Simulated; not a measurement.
Debugging a rigid torsion scan of GeH6OSSi, SMILES [OH][GeH2][SiH2]S (unnamed code's Python interface).

`torsion_geh6ossi.py`:
```python
"""Energy of GeH6OSSi as one group turns about a bond."""

import dft
from ase import Atoms

BASIS = "def2-SVP"
FUNCTIONAL = "pbe0"
FORCE_TOL = 0.02
METHOD = "mp2"

atoms = Atoms(["O", "Ge", "Si", "S", "H", "H", "H", "H", "H", "H"], positions=[
    (-1.8134, 0.7457, 0.6928),
    (-0.4617, 1.1181, -0.378),
    (0.7436, -0.8151, -0.6597),
    (1.5249, -1.4913, 1.2691),
    (-1.4617, 0.5641, 1.543),
    (-0.9568, 1.6263, -1.762),
    (0.4596, 2.214, 0.2742),
    (-0.0263, -1.8329, -1.2743),
    (1.9411, -0.5254, -1.4636),
    (0.1339, -1.6547, 1.7614),
])

# relax first, so that the scan starts from a minimum
first = dft.Crystal.molecule_from_ase(atoms).calculation()
first = first.basis(gaussian=BASIS)
first = first.spin("collinear", total=3)
first = first.functional(FUNCTIONAL)
first = first.relax(force_tolerance=FORCE_TOL, max_steps=30)
atoms.positions = first.run().report["positions_ang"]

start = atoms.get_dihedral(1, 2, 3, 9)
energies = {}
for turn in range(0, 360, 30):
    turned = atoms.copy()
    turned.set_dihedral(1, 2, 3, 9, start + turn, indices=[3, 9])
    base = (
        dft.Crystal.molecule_from_ase(turned).calculation()
        .basis(gaussian=BASIS)  # the orbital basis, by name
        .correlation(METHOD)  # correlation on top of the mean field
        .spin("collinear", total=3)
    )
    energies[round((start + turn) % 360)] = base.run().report["free_energy_ev"]
floor = min(energies.values())
print("dihedral Ge1-Si2-S3-H9 (deg)   E - E(min) (kJ/mol)")
for angle, e in sorted(energies.items()):
    print(f"{angle:8d} {96.485332 * (e - floor):14.3f}  " + "#" * int(30 * (e - floor) / max(max(energies.values()) - floor, 1e-9)))
```

Running `python torsion_geh6ossi.py` prints:
```text
Traceback (most recent call last):
  File "torsion_geh6ossi.py", line 30, in <module>
    atoms.positions = first.run().report["positions_ang"]
                      ~~~~~~~~~^^
  ...
dft.GaussianBasisError: a molecule whose nuclei and cores have a total charge of 76 cannot have a net charge of 0 together with 3 unpaired electrons
```
(Library frames cut from the traceback.)

What is wrong, and how is it mended?

The fault: the count of unpaired electrons doesn't fit the count of electrons. The change:

```diff
--- before
+++ after
@@ -26,5 +26,4 @@
 first = first.basis(gaussian=BASIS)
-first = first.spin("collinear", total=3)
 first = first.functional(FUNCTIONAL)
-first = first.relax(force_tolerance=FORCE_TOL, max_steps=30)
+first = first.relax(force_tolerance=FORCE_TOL, max_steps=80)
 atoms.positions = first.run().report["positions_ang"]
@@ -40,3 +39,2 @@
         .correlation(METHOD)  # correlation on top of the mean field
-        .spin("collinear", total=3)
     )
```

After the fix:

```console
$ python torsion_geh6ossi.py
dihedral Ge1-Si2-S3-H9 (deg)   E - E(min) (kJ/mol)
      26          0.000
      56          6.173  #######
      86         18.320  #####################
     116         25.816  ##############################
     146         22.337  #########################
     176         14.707  #################
     206         13.775  ################
     236         19.968  #######################
     266         24.243  ############################
     296         22.608  ##########################
     326         19.671  ######################
     356         10.469  ############
```

Caveats:
- The scan is rigid and the energies are electronic, in a modest basis. With rigid groups the curve can differ much from the relaxed path, the start wasn't checked as a minimum of this torsion, and equivalent turns needn't return to the same energy.
- The start is relaxed with a density functional and scanned with the wavefunction method, so it isn't exactly that method's minimum.
